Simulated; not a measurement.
**Ionising plutonium step by step, Pu to Pu²³⁺**

An exercise on one series of results from a longer session: the logs are not shown, and one member is left open.

Method: scalar-relativistic Kohn-Sham, PBEsol, spin-polarised, spherical densities, finite nucleus; open shells are filled with parallel spins first. Code: a radial shooting solver on a logarithmic mesh, Libxc functionals.

## Starting point

- element: plutonium (Z = 94)
- charges: 0 to 23
- first configuration: [Rn] 5f6 7s2
- last configuration: [Xe] 4f14 5d3

Outer shells as boxes (Hund's rule):

Pu
```
[Rn] core
5f [↑ ][↑ ][↑ ][↑ ][↑ ][↑ ][  ]
7s [↑↓]
```

Pu²³⁺
```
[Xe] core
4f [↑↓][↑↓][↑↓][↑↓][↑↓][↑↓][↑↓]
5d [↑ ][↑ ][↑ ][  ][  ]
```

Set-up of the first run:

Settings of this run:

```text
Z 94
configuration [Rn] 5f6 7s2
relativity scalar-relativistic
functional pbe_sol,pbe_sol
spin polarised
nucleus finite rms 5.8948 fm
c 137.035999084
```

Steps of the session up to this table: Pu, [Rn] 5f6 7s2.

One of the session's tables, all rows but one given; the rest of the session is left out.

It belongs to the step «Pu, [Rn] 5f6 7s2». Sizes of the orbitals, from the radial functions (bohr):

| level | <r> | outermost maximum (interpolated) | 90 % within | nodes |
| --- | --- | --- | --- | --- |
| 5d down | 0.8421 | 0.761 | 1.23 | 2 |
| 6s up | ? | ? | ? | ? |
| 6s down | 1.426 | 1.30 | 2.03 | 5 |
| 6p up | 1.767 | 1.55 | 2.56 | 4 |
| 6p down | 1.803 | 1.57 | 2.63 | 4 |
| 7s up | 4.046 | 3.43 | 5.96 | 6 |
| 7s down | 4.245 | 3.60 | 6.26 | 6 |
| 5f up | 1.409 | 0.994 | 2.32 | 1 |

**Question.** Estimate the row for 6s up.

As computed: <r>: 1.414; outermost maximum (interpolated): 1.29; 90 % within: 2.01; nodes: 5. In the column «<r>» it lies between 5f up (1.409) and 6s down (1.426).

To keep in mind: Open shells are spherical and high-spin; term and fine-structure splittings are not resolved.

Time and hardware: 24 timed runs behind this took 0.24 to 0.34 s of wall time each (median 0.29 s), on one thread (processor not recorded).
